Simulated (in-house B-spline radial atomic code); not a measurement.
# Cf²⁺: ionisation energy by several methods

Wanted: one ionisation energy, Cf²⁺ to configuration [Rn] 5f9, up the ladder of functionals.

The numbers are computed with in-house B-spline radial atomic code version 1 (scalar-relativistic (X2C), several functionals, spin-polarised; spherical all-electron atom at the radial basis limit), except any that are marked as measured or tabulated.

## (1) Starting point

- element: californium (Z = 98)
- charge: +2
- electrons: 96
- configuration: [Rn] 5f10
- nucleus: Fermi, rms radius 5.843 fm

Outer shells as boxes (Hund's rule):

[Rn] 5f10
```
[Rn] core
5f [↑↓][↑↓][↑↓][↑ ][↑ ][↑ ][↑ ]
```

Where spins are not typed, each open shell is filled with up spins first.

## (2) AM05, a GGA

Settings, as recorded:

```ini
Z = 98
electrons = 96.0
configuration = [Rn] 5f10
hamiltonian = x2c
method = am05
spin_polarised = True
nucleus = fermi
rms_radius = 5.843482606682491
mass_number = 251
atomic_mass = 251.079587171
speed_of_light = 137.035999084
```

The program writes no log. Results of the run, from its result record (rounded, main fields):

```text
{
  "status": "converged",
  "scf [iteration, energy, orbital gradient]": [
    [1, -32911.6300641, 1.89],
    [2, -32923.3503176, 0.843],
    [3, -32938.1438607, 0.173],
    [4, -32938.9342521, 0.0558],
    [5, -32939.0147835, 0.0344],
    [6, -32939.0373523, 0.00817],
    [7, -32939.0372814, 0.00664],
    [8, -32939.0392794, 0.000685],
    [9, -32939.0392988, 1.43e-05],
    [10, -32939.0392988, 5.98e-07]
  ],
  "energy [hartree]": {"total": -32939.0392988, "kinetic": 41860.2140221, "nuclear": -86452.4707051, "coulomb": 12184.5466786, "xc": -531.329294375},
  "orbitals [hartree, bohr; first row names the columns]": [
    ["name", "occ", "eps", "<r>", "<r^2>", "<1/r>", "r_max"],
    ["1s up", 1.0, -4951.1533, 0.011424, 0.00019121, 162.76, 0.0061055],
    ["1s down", 1.0, -4951.1533, 0.011424, 0.00019121, 162.76, 0.0061055],
    ["2s up", 1.0, -948.85985, 0.05092, 0.00315, 39.378, 0.043488],
    ["2s down", 1.0, -948.8588, 0.05092, 0.00315, 39.378, 0.043488],
    ["2p up", 3.0, -778.13417, 0.048409, 0.0028947, 27.022, 0.037086],
    ["2p down", 3.0, -778.1332, 0.048409, 0.0028947, 27.023, 0.037086],
    ["3s up", 1.0, -244.76627, 0.13366, 0.020621, 13.713, 0.12449],
    ["3s down", 1.0, -244.74781, 0.13366, 0.02062, 13.713, 0.12449],
    ["3p up", 3.0, -197.84613, 0.13868, 0.022448, 10.502, 0.12795],
    ["3p down", 3.0, -197.82693, 0.13868, 0.022447, 10.503, 0.12794],
    ["3d up", 5.0, -157.5769, 0.12774, 0.019075, 9.3754, 0.1053],
    ["3d down", 5.0, -157.56124, 0.12774, 0.019073, 9.3758, 0.10529],
    ["4s up", 1.0, -64.935467, 0.28897, 0.094457, 5.7446, 0.27654],
    ["4s down", 1.0, -64.922316, 0.28898, 0.09446, 5.7441, 0.27655],
    ["4p up", 3.0, -49.536491, 0.31241, 0.11101, 4.6344, 0.29694],
    ["4p down", 3.0, -49.524405, 0.3124, 0.111, 4.6343, 0.29695],
    ["4d up", 5.0, -34.403233, 0.32493, 0.12149, 4.0949, 0.30095],
    ["4d down", 5.0, -34.389875, 0.32489, 0.12145, 4.0951, 0.30097],
    ["5s up", 1.0, -15.203835, 0.59044, 0.39006, 2.5512, 0.56499],
    ["5s down", 1.0, -15.146459, 0.58973, 0.38914, 2.5557, 0.56458],
    ["5p up", 3.0, -10.257087, 0.66473, 0.49633, 2.0903, 0.62788],
    ["5p down", 3.0, -10.186429, 0.66377, 0.49495, 2.0944, 0.62723],
    ["4f up", 7.0, -19.392648, 0.31604, 0.1162, 3.7384, 0.25771],
    ["4f down", 7.0, -19.373559, 0.31597, 0.11613, 3.7387, 0.25775],
    ["5d up", 5.0, -5.1756099, 0.77506, 0.6826, 1.724, 0.70572],
    ["5d down", 5.0, -5.0930305, 0.774, 0.68103, 1.7275, 0.70457],
    ["6s up", 1.0, -2.6079442, 1.3028, 1.8977, 1.0472, 1.1893],
    ["6s down", 1.0, -2.5324125, 1.3105, 1.9212, 1.0397, 1.1921],
    ["6p up", 3.0, -1.4494237, 1.6276, 2.9831, 0.79792, 1.4342],
    ["6p down", 3.0, -1.3947897, 1.6468, 3.0567, 0.78709, 1.4439],
    ["5f up", 7.0, -0.7031102, 1.1725, 1.6949, 1.1454, 0.87397],
    ["5f down", 3.0, -0.62402242, 1.1993, 1.7958, 1.13, 0.87344]
  ],
  "sum_r [bohr^k]": {"-1": 936.37, "1": 50.07005, "2": 53.84828},
  "radius_at_0.001 [bohr]": 3.557,
  "radius_enclosing [bohr]": {"0.5": 0.319, "0.9": 1.256, "0.99": 2.38},
  "slater [hartree]": {
    "F0(6p up,6p up)": 0.55327,
    "F2(6p up,6p up)": 0.30177,
    "F0(6p up,6p down)": 0.55009,
    "F2(6p up,6p down)": 0.29993,
    "F0(6p up,5f up)": 0.6231,
    "F2(6p up,5f up)": 0.27421,
    "G2(6p up,5f up)": 0.18336,
    "G4(6p up,5f up)": 0.13418,
    "F0(6p up,5f down)": 0.61897,
    "F2(6p up,5f down)": 0.27323,
    "F0(6p down,6p down)": 0.54698,
    "F2(6p down,6p down)": 0.29817,
    "F0(6p down,5f up)": 0.61811,
    "F2(6p down,5f up)": 0.27061,
    "F0(6p down,5f down)": 0.61406,
    "F2(6p down,5f down)": 0.26973,
    "G2(6p down,5f down)": 0.18291,
    "G4(6p down,5f down)": 0.13302,
    "F0(5f up,5f up)": 0.78142,
    "F2(5f up,5f up)": 0.38249,
    "F4(5f up,5f up)": 0.24809,
    "F6(5f up,5f up)": 0.18159,
    "F0(5f up,5f down)": 0.77399,
    "F2(5f up,5f down)": 0.37723,
    "F4(5f up,5f down)": 0.24426,
    "F6(5f up,5f down)": 0.17864,
    "F0(5f down,5f down)": 0.76669,
    "F2(5f down,5f down)": 0.37214,
    "F4(5f down,5f down)": 0.24055,
    "F6(5f down,5f down)": 0.1758
  },
  "ionisation_energy [hartree]": 0.877522444
}
```

Run time: 0.55 s. Hardware: 1 thread, shared host.

The run also solves the next ion with the same method; the record keeps the difference, ionisation_energy. radius_at_0.001 is where the density falls to 0.001 electrons per bohr³.

Radial density 4πr²n(r) and radial functions P(r) = rR(r):

| r (bohr) | 4πr²n | 6p down | 5f down |
| --- | --- | --- | --- |
| 0.00145 | 74.44 | 0.0072 | 0.0000 |
| 0.00225 | 105.3 | 0.0132 | 0.0000 |
| 0.00347 | 136.4 | 0.0240 | 0.0000 |
| 0.00537 | 156.3 | 0.0431 | 0.0000 |
| 0.00831 | 151.2 | 0.0746 | 0.0001 |
| 0.0129 | 129.0 | 0.1202 | 0.0005 |
| 0.0199 | 135.8 | 0.1661 | 0.0023 |
| 0.0308 | 185.9 | 0.1697 | 0.0095 |
| 0.0476 | 183.0 | 0.0600 | 0.0359 |
| 0.0736 | 156.3 | -0.1548 | 0.1142 |
| 0.114 | 189.8 | -0.2123 | 0.2842 |
| 0.176 | 123.5 | 0.1308 | 0.4828 |
| 0.272 | 141.0 | 0.2943 | 0.4202 |
| 0.421 | 65.33 | -0.2769 | -0.1500 |
| 0.651 | 46.91 | -0.3486 | -0.8261 |
| 1.01 | 24.35 | 0.5563 | -0.9492 |
| 1.56 | 10.77 | 0.9035 | -0.6243 |
| 2.41 | 2.147 | 0.4706 | -0.2828 |
| 3.73 | 0.1067 | 0.0939 | -0.0840 |
| 5.76 | 0.001273 | 0.0054 | -0.0130 |

Clear maxima of the radial density (full grid of the record): 0.0067, 0.038, 0.11, 0.27 bohr.

## (3) PW91, a GGA

Settings: those of step 2 with these lines changed.

```diff
@@ -4,3 +4,3 @@
 hamiltonian = x2c
-method = am05
+method = pw91,pw91
 spin_polarised = True
```

From the record:

```text
{
  "status": "converged",
  "iterations": 10,
  "energy [hartree]": {"total": -32958.8038304, "kinetic": 41905.5134347, "nuclear": -86499.2283536, "coulomb": 12186.1952249, "xc": -551.284136398},
  "orbitals [hartree, bohr; first row names the columns]": [
    ["name", "occ", "eps", "<r>"],
    ["1s up", 1.0, -4955.6843, 0.011415],
    ["1s down", 1.0, -4955.6844, 0.011415],
    ["2s up", 1.0, -949.64593, 0.050885],
    ["2s down", 1.0, -949.64532, 0.050885],
    ["2p up", 3.0, -778.43898, 0.048393],
    ["2p down", 3.0, -778.43839, 0.048393],
    ["3s up", 1.0, -244.98032, 0.13357],
    ["3s down", 1.0, -244.96156, 0.13357],
    ["3p up", 3.0, -197.92859, 0.13863],
    ["3p down", 3.0, -197.90893, 0.13862],
    ["3d up", 5.0, -157.60214, 0.12772],
    ["3d down", 5.0, -157.58647, 0.12771],
    ["4s up", 1.0, -65.023873, 0.28878],
    ["4s down", 1.0, -65.011961, 0.2888],
    ["4p up", 3.0, -49.584455, 0.31221],
    ["4p down", 3.0, -49.574431, 0.31221],
    ["4d up", 5.0, -34.420736, 0.32478],
    ["4d down", 5.0, -34.409658, 0.32475],
    ["5s up", 1.0, -15.213762, 0.59064],
    ["5s down", 1.0, -15.156831, 0.58983],
    ["5p up", 3.0, -10.269349, 0.66483],
    ["5p down", 3.0, -10.196982, 0.66376],
    ["4f up", 7.0, -19.391843, 0.31598],
    ["4f down", 7.0, -19.374081, 0.31592],
    ["5d up", 5.0, -5.1846174, 0.77492],
    ["5d down", 5.0, -5.0990247, 0.77383],
    ["6s up", 1.0, -2.6079076, 1.3031],
    ["6s down", 1.0, -2.5317114, 1.3108],
    ["6p up", 3.0, -1.4504666, 1.6297],
    ["6p down", 3.0, -1.3952302, 1.6488],
    ["5f up", 7.0, -0.70646879, 1.1734],
    ["5f down", 3.0, -0.62499285, 1.202]
  ],
  "sum_r [bohr^k]": {"-1": 936.9602, "1": 50.0918, "2": 53.97466},
  "ionisation_energy [hartree]": 0.877647497
}
```

Wall time 0.52 s (1 thread, shared host).

## (4) RPBE, a GGA

Settings: those of step 3 with these lines changed.

```diff
@@ -4,3 +4,3 @@
 hamiltonian = x2c
-method = pw91,pw91
+method = rpbe,pbe
 spin_polarised = True
```

From the record:

```text
{
  "status": "converged",
  "iterations": 10,
  "energy [hartree]": {"total": -32957.5760447, "kinetic": 41907.4592006, "nuclear": -86500.7529435, "coulomb": 12185.7702915, "xc": -550.05259332},
  "orbitals [hartree, bohr; first row names the columns]": [
    ["name", "occ", "eps", "<r>"],
    ["1s up", 1.0, -4955.5121, 0.011414],
    ["1s down", 1.0, -4955.5121, 0.011414],
    ["2s up", 1.0, -949.6296, 0.050883],
    ["2s down", 1.0, -949.62909, 0.050883],
    ["2p up", 3.0, -778.32198, 0.048397],
    ["2p down", 3.0, -778.32147, 0.048397],
    ["3s up", 1.0, -244.97716, 0.13356],
    ["3s down", 1.0, -244.95829, 0.13356],
    ["3p up", 3.0, -197.89614, 0.13863],
    ["3p down", 3.0, -197.87629, 0.13863],
    ["3d up", 5.0, -157.57597, 0.12772],
    ["3d down", 5.0, -157.56026, 0.12772],
    ["4s up", 1.0, -65.025641, 0.28876],
    ["4s down", 1.0, -65.014035, 0.28877],
    ["4p up", 3.0, -49.576945, 0.31219],
    ["4p down", 3.0, -49.567429, 0.31219],
    ["4d up", 5.0, -34.411718, 0.32475],
    ["4d down", 5.0, -34.401137, 0.32473],
    ["5s up", 1.0, -15.204192, 0.59081],
    ["5s down", 1.0, -15.147669, 0.58998],
    ["5p up", 3.0, -10.262373, 0.66502],
    ["5p down", 3.0, -10.190035, 0.66389],
    ["4f up", 7.0, -19.38184, 0.31596],
    ["4f down", 7.0, -19.364244, 0.31592],
    ["5d up", 5.0, -5.179815, 0.77509],
    ["5d down", 5.0, -5.0933986, 0.77387],
    ["6s up", 1.0, -2.6030692, 1.3032],
    ["6s down", 1.0, -2.5246843, 1.3113],
    ["6p up", 3.0, -1.4453797, 1.6283],
    ["6p down", 3.0, -1.3892282, 1.6484],
    ["5f up", 7.0, -0.70216349, 1.1727],
    ["5f down", 3.0, -0.61909379, 1.2022]
  ],
  "sum_r [bohr^k]": {"-1": 936.9966, "1": 50.08476, "2": 53.9435},
  "ionisation_energy [hartree]": 0.871620504
}
```

It took 0.52 s on 1 thread, shared host.

## (5) PBE, a GGA

Settings: those of step 4 with these lines changed.

```diff
@@ -4,3 +4,3 @@
 hamiltonian = x2c
-method = rpbe,pbe
+method = pbe,pbe
 spin_polarised = True
```

From the record:

```text
{
  "status": "converged",
  "iterations": 10,
  "energy [hartree]": {"total": -32956.314546, "kinetic": 41902.5943588, "nuclear": -86495.7228258, "coulomb": 12185.5857278, "xc": -548.771806756},
  "orbitals [hartree, bohr; first row names the columns]": [
    ["name", "occ", "eps", "<r>"],
    ["1s up", 1.0, -4955.3152, 0.011415],
    ["1s down", 1.0, -4955.3152, 0.011415],
    ["2s up", 1.0, -949.57205, 0.050887],
    ["2s down", 1.0, -949.5715, 0.050886],
    ["2p up", 3.0, -778.35004, 0.048396],
    ["2p down", 3.0, -778.3495, 0.048396],
    ["3s up", 1.0, -244.96197, 0.13357],
    ["3s down", 1.0, -244.94313, 0.13357],
    ["3p up", 3.0, -197.90426, 0.13863],
    ["3p down", 3.0, -197.88448, 0.13863],
    ["3d up", 5.0, -157.58151, 0.12772],
    ["3d down", 5.0, -157.5658, 0.12772],
    ["4s up", 1.0, -65.020467, 0.28878],
    ["4s down", 1.0, -65.008686, 0.28879],
    ["4p up", 3.0, -49.578932, 0.3122],
    ["4p down", 3.0, -49.56914, 0.3122],
    ["4d up", 5.0, -34.414587, 0.32477],
    ["4d down", 5.0, -34.403739, 0.32474],
    ["5s up", 1.0, -15.207564, 0.59075],
    ["5s down", 1.0, -15.15075, 0.58993],
    ["5p up", 3.0, -10.265265, 0.66494],
    ["5p down", 3.0, -10.192801, 0.66385],
    ["4f up", 7.0, -19.385641, 0.31598],
    ["4f down", 7.0, -19.36794, 0.31593],
    ["5d up", 5.0, -5.1817755, 0.77502],
    ["5d down", 5.0, -5.095652, 0.77387],
    ["6s up", 1.0, -2.6049112, 1.3032],
    ["6s down", 1.0, -2.5274911, 1.3111],
    ["6p up", 3.0, -1.4476501, 1.6296],
    ["6p down", 3.0, -1.3917967, 1.6491],
    ["5f up", 7.0, -0.70405978, 1.173],
    ["5f down", 3.0, -0.62163901, 1.2016]
  ],
  "sum_r [bohr^k]": {"-1": 936.9242, "1": 50.09038, "2": 53.95669},
  "ionisation_energy [hartree]": 0.874232833
}
```

Wall time 0.52 s (1 thread, shared host).

## (6) M06-L, a meta-GGA

Settings: those of step 5 with these lines changed.

```diff
@@ -4,3 +4,3 @@
 hamiltonian = x2c
-method = pbe,pbe
+method = m06l
 spin_polarised = True
```

From the record:

```text
{
  "status": "converged",
  "warnings": ["restarted with heavier damping"],
  "iterations": 23,
  "energy [hartree]": {"total": -32953.4976479, "kinetic": 41884.7499916, "nuclear": -86480.9190037, "coulomb": 12188.7633029, "xc": -546.091938672},
  "orbitals [hartree, bohr; first row names the columns]": [
    ["name", "occ", "eps", "<r>"],
    ["1s up", 1.0, -4959.1806, 0.011417],
    ["1s down", 1.0, -4959.1806, 0.011417],
    ["2s up", 1.0, -952.01931, 0.05087],
    ["2s down", 1.0, -952.01864, 0.05087],
    ["2p up", 3.0, -780.08124, 0.048404],
    ["2p down", 3.0, -780.08051, 0.048404],
    ["3s up", 1.0, -246.33574, 0.13343],
    ["3s down", 1.0, -246.30986, 0.13343],
    ["3p up", 3.0, -198.88101, 0.13856],
    ["3p down", 3.0, -198.85371, 0.13855],
    ["3d up", 5.0, -158.19833, 0.12778],
    ["3d down", 5.0, -158.17676, 0.12777],
    ["4s up", 1.0, -65.763404, 0.28843],
    ["4s down", 1.0, -65.747175, 0.28847],
    ["4p up", 3.0, -50.132222, 0.31155],
    ["4p down", 3.0, -50.119947, 0.31157],
    ["4d up", 5.0, -34.725898, 0.32433],
    ["4d down", 5.0, -34.711941, 0.32431],
    ["5s up", 1.0, -15.395378, 0.59409],
    ["5s down", 1.0, -15.313237, 0.59268],
    ["5p up", 3.0, -10.460637, 0.66669],
    ["5p down", 3.0, -10.354067, 0.66481],
    ["4f up", 7.0, -19.508271, 0.31587],
    ["4f down", 7.0, -19.483961, 0.31583],
    ["5d up", 5.0, -5.2955519, 0.77432],
    ["5d down", 5.0, -5.1691394, 0.77264],
    ["6s up", 1.0, -2.5983126, 1.3111],
    ["6s down", 1.0, -2.5006937, 1.3243],
    ["6p up", 3.0, -1.4390638, 1.6307],
    ["6p down", 3.0, -1.3759264, 1.6584],
    ["5f up", 7.0, -0.70417893, 1.1573],
    ["5f down", 3.0, -0.58992309, 1.2028]
  ],
  "sum_r [bohr^k]": {"-1": 936.7051, "1": 50.03069, "2": 53.73234},
  "ionisation_energy [hartree]": 0.841115717
}
```

Run time: 6 s. Hardware: 1 thread, shared host.

Meta-GGA runs start from a PBE run whose iterations are not counted.

## (7) exchange-only LDA

Settings: those of step 6 with these lines changed.

```diff
@@ -4,3 +4,3 @@
 hamiltonian = x2c
-method = m06l
+method = lda,
 spin_polarised = True
```

From the record:

```text
{
  "status": "converged",
  "iterations": 10,
  "energy [hartree]": {"total": -32926.9784861, "kinetic": 41849.1605756, "nuclear": -86436.3475848, "coulomb": 12179.3480456, "xc": -519.139522591},
  "orbitals [hartree, bohr; first row names the columns]": [
    ["name", "occ", "eps", "<r>"],
    ["1s up", 1.0, -4950.7083, 0.011426],
    ["1s down", 1.0, -4950.7083, 0.011426],
    ["2s up", 1.0, -948.67546, 0.050926],
    ["2s down", 1.0, -948.67439, 0.050926],
    ["2p up", 3.0, -778.10521, 0.048407],
    ["2p down", 3.0, -778.10422, 0.048407],
    ["3s up", 1.0, -244.66723, 0.13368],
    ["3s down", 1.0, -244.64838, 0.13368],
    ["3p up", 3.0, -197.78987, 0.13869],
    ["3p down", 3.0, -197.77033, 0.13868],
    ["3d up", 5.0, -157.51546, 0.12774],
    ["3d down", 5.0, -157.49945, 0.12774],
    ["4s up", 1.0, -64.861367, 0.28902],
    ["4s down", 1.0, -64.847422, 0.28903],
    ["4p up", 3.0, -49.47647, 0.31246],
    ["4p down", 3.0, -49.463384, 0.31245],
    ["4d up", 5.0, -34.345522, 0.325],
    ["4d down", 5.0, -34.331078, 0.32495],
    ["5s up", 1.0, -15.156389, 0.5904],
    ["5s down", 1.0, -15.093266, 0.58961],
    ["5p up", 3.0, -10.20988, 0.66471],
    ["5p down", 3.0, -10.131966, 0.66366],
    ["4f up", 7.0, -19.336697, 0.31611],
    ["4f down", 7.0, -19.316616, 0.31603],
    ["5d up", 5.0, -5.1281337, 0.77519],
    ["5d down", 5.0, -5.0371791, 0.77401],
    ["6s up", 1.0, -2.5640633, 1.3034],
    ["6s down", 1.0, -2.4794175, 1.3112],
    ["6p up", 3.0, -1.4078487, 1.6341],
    ["6p down", 3.0, -1.3446088, 1.6552],
    ["5f up", 7.0, -0.65876555, 1.1793],
    ["5f down", 3.0, -0.57096865, 1.21]
  ],
  "sum_r [bohr^k]": {"-1": 936.1685, "1": 50.19857, "2": 54.3681},
  "ionisation_energy [hartree]": 0.820451892
}
```

Wall time 0.48 s (1 thread, shared host).

## (8) All methods side by side

| method | rung | total energy (hartree) | ΔSCF (eV) | −ε highest (eV) | ΔSCF less tabulated (eV) |
| --- | --- | --- | --- | --- | --- |
| exchange-only LDA | LDA | -32926.9785 | 22.326 | 15.537 (5f down) | -0.074 |
| AM05 | GGA | -32939.0393 | 23.879 | 16.981 (5f down) | +1.479 |
| PW91 | GGA | -32958.8038 | 23.882 | 17.007 (5f down) | +1.482 |
| RPBE | GGA | -32957.5760 | 23.718 | 16.846 (5f down) | +1.318 |
| PBE | GGA | -32956.3145 | 23.789 | 16.916 (5f down) | +1.389 |
| M06-L | meta-GGA | -32953.4976 | 22.888 | 16.053 (5f down) | +0.488 |

**Reading.** The tabulated ionisation energy is 22.4 ± 0.4 eV (semi-empirical; NIST Atomic Spectra Database). exchange-only LDA comes nearest (-0.074 eV) and PW91 is farthest (+1.482 eV, 6.6 %). Relativistic terms that these runs lack can be as large as the gaps between close methods, so the nearest may be so by luck. PBE is off by +1.389 eV. Spin-orbit coupling is left out. Open shells are averaged (over orientations, and over spins where the run is restricted), while tables refer to the lowest levels. For the semilocal functionals minus the highest level recovers only 70 to 71 % of their own ΔSCF value, a mark of self-interaction.

What each method cost (CPU seconds, one thread, shared host; runs marked * also made radial tables):

| method | CPU time | miss (eV) |
| --- | --- | --- |
| exchange-only LDA | 0.48 s | -0.074 |
| PW91 | 0.52 s | +1.482 |
| RPBE | 0.52 s | +1.318 |
| PBE | 0.52 s | +1.389 |
| AM05* | 0.55 s | +1.479 |
| M06-L | 6 s | +0.488 |
